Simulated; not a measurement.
# Ni3Pt: one candidate of a structure search, part 2 of 3

Where does this trial cell of Ni3Pt go when cell and atoms are let free?

DFT PBE, scalar-relativistic, plane waves, PAW. The steps go on from the part before.

### Step 3. Coarse relaxation

input.yaml reads:

```yaml
crystal:
  lattice:
    - [3.39194476, 0.0, 0.0]
    - [-1.69597238, 2.93751033, 0.0]
    - [0.0, 0.0, 4.75678019]
  atoms:
    - { symbol: Ni, position: [0.33333333, 0.66666667, 0.50298985], spin: -2.0 }
    - { symbol: Ni, position: [0.66666667, 0.33333333, 0.49701015], spin: 2.0 }
    - { symbol: Ni, position: [0.0, 0.0, 0.5], spin: -2.0 }
    - { symbol: Pt, position: [0.0, 0.0, 0.0] }
basis:
  ecutwfc: 420
kpoints:
  mp_grid: { grid: [6, 6, 4] }
hamiltonian:
  xc: pbe
scf:
  occupations: { method: gaussian, width: 0.1 }
  lower_state_search: "off"
output:
  forces: true
  stress: true
  eigenvalues: true
  populations: true
magnetization:
  spin_polarized: true
relax:
  adjacent_minimum: "off"
  f_tol: 0.04
  max_steps: 70
  cell: { stress_tol: 0.4 }
```

Launch:

```bash
$ dft run input.yaml --threads 4 --pin off --max-ram 8192MiB --backend cpu --events-out ev --progress --plain --runs-dir out
```

Standard output:

```text
Warning: RAYON_NUM_THREADS=4 ignored (pool sized by the plan → 4); use --threads N
Engine: dft, x86_64-unknown-linux-gnu
Pseudopotentials: kind: paw
Pseudopotential: Ni, paw, valence charge 18, recommended cutoff 420 eV (normal), Ni.paw
Pseudopotential: Pt, paw, valence charge 18, recommended cutoff 420 eV (normal), Pt.paw
Functional definition: PBE
  parameter kappa = 0.804
  parameter beta = 0.06672455060314922
  exchange = pbe_x(kappa = kappa, mu = beta*pi^2/3)
  correlation = pbe_c(beta = beta)
Crystal: 4 atoms, lattice volume = 47.396 Å³
Basis set: ecut = 420 eV, 915 PW (Γ), exchange–correlation on 48×48×64 points (8 copies of the dense FFT grid, shifted against one another)
Bands: 47, of which v1, the nominal top of the filled ones, is band 36 counted from 1 (35 counted from 0)
Symmetry: 6 space group operations
Space group: P3m1 (ITA 156), of the structure as read, at distance tolerance 3.6e-5 Å
Magnetic group: BNS 156.49 (UNI 1279), of the structure as read, at distance tolerance 3.6e-5 Å
k-points: 24 of 144 (time reversal used)
Non-local potential: Ni, projectors of the file, l = 0: 3, l = 1: 2, l = 2: 3, l = 3: 1
Non-local potential: Pt, projectors of the file, l = 0: 3, l = 1: 2, l = 2: 2, l = 3: 1
PAW form: soft (Blöchl's): semilocal exchange-correlation on the pseudo side does not see the compensation charge
PAW one-centre angular grid: Ni, 590 points (default); XC on 64 Gauss nodes
PAW one-centre angular grid: Pt, 590 points (default); XC on 64 Gauss nodes
Initial density: superposition of atomic densities (chi_scale 0.1, normalization cell)
Starting moments: Σ|m| = 6 μB on 3 of 4 sites
Initial wavefunctions: pseudopotential atomic-orbital guess
Functional: x = pbe(κ = 0.804, μ = 0.2195149727645171), c = pbe(β = 0.06672455060314922)
SCF iter   1: F=—  HF=-30042.401919 eV  |F-HF|=—  |Δ(HF+E_count)|=         —  Δρ=3.32e-1 (↑3.32e-1 ↓2.55e-1)  dr2=1.62e2  dr2_m=1.94e1  M=-0.153 μB ∫|m|=0.626 μB  β_m=0.30  ethr=3.10e-3  ⟨swp⟩=5.8  Hψ=8765  notcnv=0  defer=19
preconditioner: auto → Kerker (q_TF=auto, 2.925 Å⁻¹)  [metal: Δε(μ)=0.005 eV  Ē_g=13.128 eV  σ=0.100 eV  W_gap=0.03  n_scr=22 (ndim 8)  ℏωp=34.1 eV  f_vac=0.000  D(μ)=3.26/eV (n_scr^D=34)]
spin=Collinear: Kerker preconditioning applied to the charge; magnetization (m = ρ↑ − ρ↓) channel mixes plain (no charge-response kernel on spin).
SCF iter   2: F=—  HF=-30032.415824 eV  |F-HF|=—  |Δ(HF+E_count)|=    9.99e0  Δρ=1.90e-1 (↑1.45e-1 ↓1.90e-1)  dr2=1.02e1  dr2_m=7.66e0  M=-1.584 μB ∫|m|=2.580 μB  β_m=0.30  ethr=3.10e-3  ⟨swp⟩=3.8  Hψ=5280  notcnv=0  defer=149
SCF iter   3: F=—  HF=-30030.834739 eV  |F-HF|=—  |Δ(HF+E_count)|=    1.58e0  Δρ=1.91e-1 (↑1.91e-1 ↓1.44e-1)  dr2=7.38e0  dr2_m=1.16e1  M=-0.701 μB ∫|m|=1.763 μB  β_m=0.30  ethr=3.10e-3  ⟨swp⟩=3.0  Hψ=4714  notcnv=0  defer=143
SCF iter   4: F=—  HF=-30030.442814 eV  |F-HF|=—  |Δ(HF+E_count)|=   3.92e-1  Δρ=1.76e-1 (↑1.16e-1 ↓1.76e-1)  dr2=3.24e0  dr2_m=8.78e0  M=-1.925 μB ∫|m|=2.491 μB  β_m=0.30  ethr=3.10e-3  ⟨swp⟩=2.4  Hψ=3069  notcnv=0  defer=144
SCF iter   5: F=—  HF=-30030.178627 eV  |F-HF|=—  |Δ(HF+E_count)|=   2.64e-1  Δρ=1.56e-1 (↑1.56e-1 ↓1.37e-1)  dr2=6.29e-1  dr2_m=9.20e0  M=-1.285 μB ∫|m|=2.231 μB  β_m=0.30  ethr=3.10e-3  ⟨swp⟩=2.2  Hψ=2649  notcnv=0  defer=145
SCF iter   6: F=—  HF=-30030.612274 eV  |F-HF|=—  |Δ(HF+E_count)|=   4.34e-1  Δρ=1.17e-1 (↑1.16e-1 ↓1.17e-1)  dr2=5.12e-1  dr2_m=5.82e0  M=-1.464 μB ∫|m|=2.001 μB  β_m=0.30  ethr=8.73e-4  ⟨swp⟩=2.6  Hψ=3738  notcnv=0  defer=156
SCF iter   7: F=—  HF=-30030.921900 eV  |F-HF|=—  |Δ(HF+E_count)|=   3.10e-1  Δρ=1.03e-1 (↑1.03e-1 ↓8.34e-2)  dr2=2.24e-1  dr2_m=3.76e0  M=-1.332 μB ∫|m|=1.707 μB  β_m=0.30  ethr=7.12e-4  ⟨swp⟩=2.1  Hψ=2527  notcnv=0  defer=156
Mixer restart at iter 7: flushing history
spin-set hold released at iteration 7 (the charge has settled, or the pull on large starting moments outlasts its swing): the magnetisation degrees of freedom join the quasi-Newton model from the next iteration; the mixer history was flushed
SCF iter   8: F=—  HF=-30031.132119 eV  |F-HF|=—  |Δ(HF+E_count)|=   2.10e-1  Δρ=7.77e-2 (↑6.55e-2 ↓7.77e-2)  dr2=6.75e-2  dr2_m=2.22e0  M=-1.485 μB ∫|m|=1.621 μB  β_m=0.65  ethr=3.11e-4  ⟨swp⟩=2.1  Hψ=3124  notcnv=0  defer=156
SCF iter   9: F=—  HF=-30033.419965 eV  |F-HF|=—  |Δ(HF+E_count)|=    2.29e0  Δρ=2.11e-1 (↑2.11e-1 ↓7.90e-2)  dr2=2.81e1  dr2_m=1.99e0  M=-1.264 μB ∫|m|=1.331 μB  β_m=0.15  ethr=9.38e-5  ⟨swp⟩=3.8  Hψ=5964  notcnv=0  defer=156  recentre
SCF iter  10: F=—  HF=-30031.375511 eV  |F-HF|=—  |Δ(HF+E_count)|=    2.04e0  Δρ=5.66e-2 (↑3.94e-2 ↓5.66e-2)  dr2=3.44e-1  dr2_m=9.50e-1  M=-1.510 μB ∫|m|=1.553 μB  β_m=0.29  ethr=9.38e-5  ⟨swp⟩=3.6  Hψ=5977  notcnv=0  defer=145
SCF iter  11: F=—  HF=-30031.523886 eV  |F-HF|=—  |Δ(HF+E_count)|=   1.48e-1  Δρ=8.07e-3 (↑8.07e-3 ↓3.99e-3)  dr2=2.70e-2  dr2_m=8.06e-3  M=-1.456 μB ∫|m|=1.499 μB  β_m=0.29  ethr=9.38e-5  ⟨swp⟩=2.2  Hψ=4076  notcnv=0  defer=145
SCF iter  12: F=—  HF=-30031.523230 eV  |F-HF|=—  |Δ(HF+E_count)|=   6.57e-4  Δρ=4.81e-3 (↑4.81e-3 ↓3.99e-3)  dr2=1.40e-2  dr2_m=3.16e-3  M=-1.459 μB ∫|m|=1.502 μB  β_m=0.34  ethr=3.75e-5  ⟨swp⟩=2.1  Hψ=2555  notcnv=0  defer=140
SCF iter  13: F=—  HF=-30031.523261 eV  |F-HF|=—  |Δ(HF+E_count)|=   3.17e-5  Δρ=3.43e-3 (↑3.43e-3 ↓2.80e-3)  dr2=9.97e-3  dr2_m=2.11e-3  M=-1.460 μB ∫|m|=1.502 μB  β_m=0.45  ethr=1.95e-5  ⟨swp⟩=1.9  Hψ=2439  notcnv=0  defer=140
SCF iter  14: F=—  HF=-30031.523466 eV  |F-HF|=—  |Δ(HF+E_count)|=   2.04e-4  Δρ=1.93e-3 (↑1.58e-3 ↓1.93e-3)  dr2=2.84e-3  dr2_m=5.94e-4  M=-1.463 μB ∫|m|=1.505 μB  β_m=0.60  ethr=1.39e-5  ⟨swp⟩=1.0  Hψ=2128  notcnv=0  defer=140
SCF iter  15: F=—  HF=-30031.523475 eV  |F-HF|=—  |Δ(HF+E_count)|=   9.21e-6  Δρ=1.13e-3 (↑9.40e-4 ↓1.13e-3)  dr2=6.88e-4  dr2_m=2.82e-4  M=-1.465 μB ∫|m|=1.508 μB  β_m=0.80  ethr=3.94e-6  ⟨swp⟩=1.0  Hψ=2130  notcnv=0  defer=140
SCF iter  16: F=—  HF=-30031.523584 eV  |F-HF|=—  |Δ(HF+E_count)|=   1.09e-4  Δρ=1.52e-3 (↑1.52e-3 ↓5.36e-4)  dr2=1.31e-3  dr2_m=1.66e-4  M=-1.474 μB ∫|m|=1.518 μB  β_m=0.90  ethr=9.55e-7  ⟨swp⟩=2.0  Hψ=2689  notcnv=0  defer=140
SCF iter  17: F=—  HF=-30031.524047 eV  |F-HF|=—  |Δ(HF+E_count)|=   4.63e-4  Δρ=3.21e-3 (↑3.21e-3 ↓1.39e-3)  dr2=7.14e-3  dr2_m=3.75e-4  M=-1.480 μB ∫|m|=1.524 μB  β_m=0.59  ethr=9.55e-7  ⟨swp⟩=2.0  Hψ=3437  notcnv=0  defer=140  recentre
SCF iter  18: F=—  HF=-30031.523518 eV  |F-HF|=—  |Δ(HF+E_count)|=   5.29e-4  Δρ=5.34e-4 (↑5.34e-4 ↓1.92e-4)  dr2=1.54e-4  dr2_m=2.41e-5  M=-1.479 μB ∫|m|=1.523 μB  β_m=0.53  ethr=9.55e-7  ⟨swp⟩=2.0  Hψ=3295  notcnv=0  defer=140
SCF iter  19: F=—  HF=-30031.523506 eV  |F-HF|=—  |Δ(HF+E_count)|=   1.23e-5  Δρ=9.12e-5 (↑9.12e-5 ↓4.94e-5)  dr2=3.88e-6  dr2_m=1.73e-6  M=-1.482 μB ∫|m|=1.526 μB  β_m=0.76  ethr=2.14e-7  ⟨swp⟩=1.0  Hψ=2116  notcnv=0  defer=140
SCF iter  20: F=—  HF=-30031.523468 eV  |F-HF|=—  |Δ(HF+E_count)|=   3.82e-5  Δρ=7.00e-5 (↑7.00e-5 ↓2.97e-5)  dr2=4.20e-6  dr2_m=3.60e-7  M=-1.483 μB ∫|m|=1.528 μB  β_m=0.83  ethr=5.39e-9  ⟨swp⟩=2.0  Hψ=2774  notcnv=0  defer=140
SCF iter  21: F=—  HF=-30031.523468 eV  |F-HF|=—  |Δ(HF+E_count)|=   2.44e-7  Δρ=2.38e-5 (↑2.38e-5 ↓9.94e-6)  dr2=4.70e-7  dr2_m=3.27e-8  M=-1.484 μB ∫|m|=1.528 μB  β_m=0.83  ethr=5.39e-9  ⟨swp⟩=1.1  Hψ=2207  notcnv=0  defer=140
SCF iter  22: F=—  HF=-30031.523468 eV  |F-HF|=—  |Δ(HF+E_count)|=   2.14e-7  Δρ=7.32e-5 (↑7.32e-5 ↓2.96e-5)  dr2=3.57e-6  dr2_m=2.15e-7  M=-1.484 μB ∫|m|=1.528 μB  β_m=0.51  ethr=6.53e-10  ⟨swp⟩=2.0  Hψ=3114  notcnv=0  defer=140  recentre
iter 23 did not close the SCF: its close was put off for a magnetic moment that had not settled (scf_convergence_deferred on its scf_iter line)
SCF iter  23: F=-30031.523468 eV  HF=-30031.523468 eV  |F-HF|=8.30e-8  |Δ(HF+E_count)|=   2.34e-7  Δρ=1.02e-5 (↑1.02e-5 ↓4.42e-6)  dr2=9.74e-8  dr2_m=5.53e-9  M=-1.484 μB ∫|m|=1.528 μB  β_m=0.61  ethr=1.39e-10  ⟨swp⟩=10.1  Hψ=11872  notcnv=0
SCF iter  24: F=-30031.523468 eV  HF=-30031.523468 eV  |F-HF|=1.79e-8  |Δ(HF+E_count)|=   5.18e-9  Δρ=5.58e-6 (↑5.58e-6 ↓2.39e-6)  dr2=2.10e-8  dr2_m=1.22e-9  M=-1.484 μB ∫|m|=1.528 μB  ethr=1.35e-10  ⟨swp⟩=2.9  Hψ=6904  notcnv=0
SCF 1 converged in 24 iterations: F = -30031.523468 eV  dr2 = 2.10e-8
relax step   1: F+E_penalty+E_count = -30031.52346762 eV  Δ(F+E_penalty+E_count) = +0.000e0 eV  max|allowed force component| = 4.673e-1 eV/Å  Δτ_max = 0.0000 Å  P = +107.349 GPa  Ω = 47.396 Å³  (24 SCF iters, dr2 threshold 1.00e-7 eV, accepted)
[... from here on, the SCF cycles and remarks between the steps are left out ...]
relax step   2: F+E_penalty+E_count = -30035.06016195 eV  Δ(F+E_penalty+E_count) = -3.537e0 eV  max|allowed force component| = 4.220e-1 eV/Å  Δτ_max = 0.0053 Å  P = +58.304 GPa  Ω = 52.267 Å³  energy of the carried Pulay correction = -6.155e-3 eV  (16 SCF iters, dr2 threshold 4.00e-7 eV, accepted)
relax step   3: F+E_penalty+E_count = -30037.03749068 eV  Δ(F+E_penalty+E_count) = -1.977e0 eV  max|allowed force component| = 5.083e-1 eV/Å  Δτ_max = 0.0163 Å  P = +27.376 GPa  Ω = 56.911 Å³  energy of the carried Pulay correction = -1.149e-2 eV  (17 SCF iters, dr2 threshold 4.00e-7 eV, accepted)
relax step   4: F+E_penalty+E_count = -30038.26994556 eV  Δ(F+E_penalty+E_count) = -1.232e0 eV  max|allowed force component| = 1.463e0 eV/Å  Δτ_max = 0.2000 Å  P = +7.206 GPa  Ω = 60.085 Å³  energy of the carried Pulay correction = -1.488e-2 eV  (25 SCF iters, dr2 threshold 4.00e-7 eV, accepted)
relax step   5: F+E_penalty+E_count = -30038.79947312 eV  Δ(F+E_penalty+E_count) = -5.295e-1 eV  max|allowed force component| = 1.376e0 eV/Å  Δτ_max = 0.1952 Å  P = -2.956 GPa  Ω = 61.611 Å³  energy of the carried Pulay correction = -1.644e-2 eV  (17 SCF iters, dr2 threshold 4.00e-7 eV, accepted)
relax step   6: F+E_penalty+E_count = -30039.25325764 eV  Δ(F+E_penalty+E_count) = -4.538e-1 eV  max|allowed force component| = 9.555e-1 eV/Å  Δτ_max = 0.1950 Å  P = -8.636 GPa  Ω = 62.244 Å³  energy of the carried Pulay correction = -1.707e-2 eV  (18 SCF iters, dr2 threshold 4.00e-7 eV, accepted)
relax step   7: F+E_penalty+E_count = -30039.86008734 eV  Δ(F+E_penalty+E_count) = -6.068e-1 eV  max|allowed force component| = 5.040e-1 eV/Å  Δτ_max = 0.2000 Å  P = -7.872 GPa  Ω = 60.952 Å³  energy of the carried Pulay correction = -1.577e-2 eV  (16 SCF iters, dr2 threshold 4.00e-7 eV, accepted)
relax step   8: F+E_penalty+E_count = -30040.33307980 eV  Δ(F+E_penalty+E_count) = -4.730e-1 eV  max|allowed force component| = 6.304e-2 eV/Å  Δτ_max = 0.1811 Å  P = -3.253 GPa  Ω = 58.471 Å³  energy of the carried Pulay correction = -1.318e-2 eV  (19 SCF iters, dr2 threshold 4.00e-7 eV, accepted)
relax step   9: F+E_penalty+E_count = -30040.37780448 eV  Δ(F+E_penalty+E_count) = -4.472e-2 eV  max|allowed force component| = 1.375e-1 eV/Å  Δτ_max = 0.0498 Å  P = -0.130 GPa  Ω = 57.034 Å³  energy of the carried Pulay correction = -1.163e-2 eV  (19 SCF iters, dr2 threshold 4.00e-7 eV, accepted)
relax step  10: F+E_penalty+E_count = -30040.38524171 eV  Δ(F+E_penalty+E_count) = -7.437e-3 eV  max|allowed force component| = 3.062e-2 eV/Å  Δτ_max = 0.0273 Å  P = -0.316 GPa  Ω = 56.959 Å³  energy of the carried Pulay correction = -1.154e-2 eV  (19 SCF iters, dr2 threshold 4.00e-7 eV, accepted)
relax step  11: F+E_penalty+E_count = -30040.38569547 eV  Δ(F+E_penalty+E_count) = -4.538e-4 eV  max|allowed force component| = 4.698e-3 eV/Å  Δτ_max = 0.0045 Å  P = +0.139 GPa  Ω = 56.781 Å³  energy of the carried Pulay correction = -1.135e-2 eV  (12 SCF iters, dr2 threshold 4.00e-7 eV, accepted)
relax step  12: F+E_penalty+E_count = -30040.39576176 eV  Δ(F+E_penalty+E_count) = -1.007e-2 eV  max|allowed force component| = 1.824e-3 eV/Å  Δτ_max = 0.0000 Å  P = +0.482 GPa  Ω = 56.781 Å³  stress off target by 4.93e-1 GPa  SCF on the basis re-selected at this cell (its energy is not comparable with the rows above)  (15 SCF iters)
relax step  13: F+E_penalty+E_count = -30040.39598874 eV  Δ(F+E_penalty+E_count) = -2.270e-4 eV  max|allowed force component| = 8.128e-3 eV/Å  Δτ_max = 0.0017 Å  P = -0.019 GPa  Ω = 57.005 Å³  energy of the carried Pulay correction = -8.757e-5 eV  (12 SCF iters, dr2 threshold 4.00e-7 eV, accepted)
relax step  14: F+E_penalty+E_count = -30040.39608453 eV  Δ(F+E_penalty+E_count) = -9.578e-5 eV  max|allowed force component| = 8.118e-3 eV/Å  Δτ_max = 0.0000 Å  P = -0.024 GPa  Ω = 57.005 Å³  stress off target by 6.32e-2 GPa  SCF on the basis re-selected at this cell (its energy is not comparable with the rows above)  (6 SCF iters)
basis re-selected at this cell: Δ(F+E_penalty+E_count) = -9.578e-5 eV, ΔP = -0.005 GPa vs the last step (what re-selecting the basis moved, of the pressure what is left beyond the Pulay correction that the steps carried, after the strain that the cell walked since its last selection, with what the two solves' SCF thresholds leave and, on support functions, any second-order correction that the steps lacked; it is no measure of the basis error at this ecutwfc). This SCF's stress stands 6.32e-2 GPa from its target on what of the cell is left free (relax.cell.stress_tol is 4.00e-1 GPa) and its largest allowed force component is 8.12e-3 eV/Å (relax.f_tol is 4.00e-2 eV/Å): within both
SCF converged after 6 iterations
Magnetization: -2.6313 μB (34.6843 up, 37.3157 down)
Absolute magnetization: 2.8164 μB (∫|ρ↑−ρ↓|, with the PAW one-centre terms)
Spin contamination: 0.0297 ħ² per cell (⟨S²⟩ above its minimum at these occupations)
Per-site moments (μB) at R_I (Å): [(-0.7559890495033792, 0.9720848069502632), (-0.7559945017091261, 0.9721005863073855), (-0.8116074721359815, 0.9720848069502632), (-0.35988060033727604, 1.0401678717112857)]
Free energy (F): -30040.396085 eV
Harris-Foulkes:  -30040.396085 eV  (|F-HF|=1.07e-9)
Internal energy: -30040.359709 eV  (E = F + TS)
E sigma→0 (E₀):  -30040.377897 eV
Entropy (-TS):   -0.036376 eV (-9.094 meV/atom)
Fermi energy:    15.669907 eV
--- Per-component energies (eV) ---
  E_band       = -1235.531496
  E_kinetic    = 1481.878834
  E_local      = -13701.205267  (includes V_loc(G=0)·N_el)
  E_nonlocal   = 2112.949637
  E_hartree    = 5685.356721
  E_xc         = -513.124738
  E_vxc        = -626.649053  (∫ρ·V_xc dr)
  E_paw        = -14347.995908  (= ΣΔE_a)
  E_vpaw       = -1873.218283  (= ΣTr[D̂ρ^β])
  E_aug_tail   = 0.001877  (compensation charges beyond the density's cutoff)
  E_ewald      = -10758.220866
  E_smearing   = -0.036376  (= −TS)
  E_closure    = -0.000000  (closes the sum)
  Σ components = -30040.396085   (vs F -30040.396085, Δ=0.00e0)
--- Forces (eV/Å), atoms counted from 1 ---
  atom   1  Ni     0.00000000     0.00000000    -0.00791008
  atom   2  Ni    -0.00000000    -0.00000000     0.00811870
  atom   3  Ni     0.00000000    -0.00000000    -0.00029527
  atom   4  Pt    -0.00000000     0.00000000     0.00008855
  max |Σ_I F_I| component: 1.90e-6 eV/Å
--- Stress (GPa, compression-positive) ---
       -0.003717      -0.000000       0.000000
       -0.000000      -0.003717       0.000000
        0.000000       0.000000      -0.063203
  P = ⅓ Tr σ = -0.0235 GPa (-0.235 kbar)
--- Band table (eV; the first three rows and the last of 48) ---
  k-point 0 ↑: bands = ["-87.0289", "-86.8431", "-86.8409", "-82.2614", "-47.4645", "-47.4645", "-47.4546", "-47.2986", "-47.2986", "-47.2633", "-47.2633", "-47.1859", "-47.1730", "-36.5707", "-36.3993", "-36.3993", "7.5697", "11.0865", "11.6126", "11.6126", "12.2869", "12.2869", "12.7138", "12.8017", "13.3638", "13.3638", "14.0382", "14.0382", "14.8866", "14.8866", "14.9745", "14.9745", "15.3274", "15.8930", "15.8930", "16.4334", "16.5609", "16.5609", "18.3409", "24.1893", "24.1893", "26.8512", "26.9858", "26.9858", "28.6443", "29.4833", "29.5415"]
[... 3 lines left out ...]
--- Relaxed structure (12 steps of the walk, 12 accepted, 2 SCFs on fresh bases) ---
  F+E_penalty+E_count = -30040.39608453 eV   max|allowed force component| = 8.118e-3 eV/Å   (the final SCF, on the basis selected at the relaxed cell)
  cell:  # Å, volume = 57.0050 Å³
    - [3.612722789525151, 1.6340856797495394e-17, -3.146186328382373e-17]
    - [-1.8063613947625754, 3.128709712559762, 1.5730931641911867e-17]
    - [-4.4121345896860974e-17, -1.7720304891666317e-33, 5.043281123460844]
  atoms:
    - { symbol: Ni, position: [0.3333333333333333, 0.6666666666666667, 0.7174699174444199] }
    - { symbol: Ni, position: [0.6666666666666665, 0.33333333333333337, 0.28252406331701435] }
    - { symbol: Ni, position: [-5.334177389367427e-22, 2.6476774995390953e-34, 0.5000051390657132] }
    - { symbol: Pt, position: [-9.135898215397679e-23, 7.4266838313738174e-34, 8.801728523775877e-7] }
--- Löwdin populations: 4 sites ---
  site symbol       q [e]    m [muB]
     0     Ni     17.7129    -0.7367
     1     Ni     17.7128    -0.7367
     2     Ni     17.7733    -0.8099
     3     Pt     18.1595    -0.4044
  spilling = 0.008910 (of n_electrons = 72.000000)
```

Run time: 65 s. Hardware: 4 threads of Intel Xeon Gold 6455B (Sapphire Rapids), shared host; peak memory 0.51 GiB.

Relaxation path:

```csv
step,energy from step 1 (eV/cell),largest force component (eV/Å),pressure (GPa),volume (Å³)
1,0.0000,0.4673,107.35,47.40
2,-3.5367,0.4220,58.30,52.27
3,-5.5140,0.5083,27.38,56.91
4,-6.7465,1.4633,7.21,60.08
5,-7.2760,1.3759,-2.96,61.61
6,-7.7298,0.9555,-8.64,62.24
7,-8.3366,0.5040,-7.87,60.95
8,-8.8096,0.0630,-3.25,58.47
9,-8.8543,0.1375,-0.13,57.03
10,-8.8618,0.0306,-0.32,56.96
11,-8.8622,0.0047,0.14,56.78
12,-8.8723,0.0018,0.48,56.78
13,-8.8725,0.0081,-0.02,57.01
14,-8.8726,0.0081,-0.02,57.01
```

Step 1 is the start. Steps 12, 14 each repeat the geometry before them on a plane-wave basis chosen anew, so the energy can jump there without any move.

|  | before | after | change |
| --- | --- | --- | --- |
| a (Å) | 3.392 | 3.613 | +6.5 % |
| b (Å) | 3.392 | 3.613 | +6.5 % |
| c (Å) | 4.757 | 5.043 | +6.0 % |
| volume (Å³/atom) | 11.85 | 14.25 | +20.3 % |
| shortest distance (Å) | 1.958 | 2.357 | +20.3 % |
| space group (0.01 Å) | P-3m1 | P-3m1 | same |

Site by site:

```
atom  moment in the atom's sphere (μB)  Löwdin electrons
 Ni1                             -0.76             17.71
 Ni2                             -0.76             17.71
 Ni3                             -0.81             17.77
 Pt4                             -0.36             18.16
```

The Löwdin counts miss 0.64 of the 72 electrons, which the atomic orbitals do not span, so they are no charges.

[end of part 2 of 3]
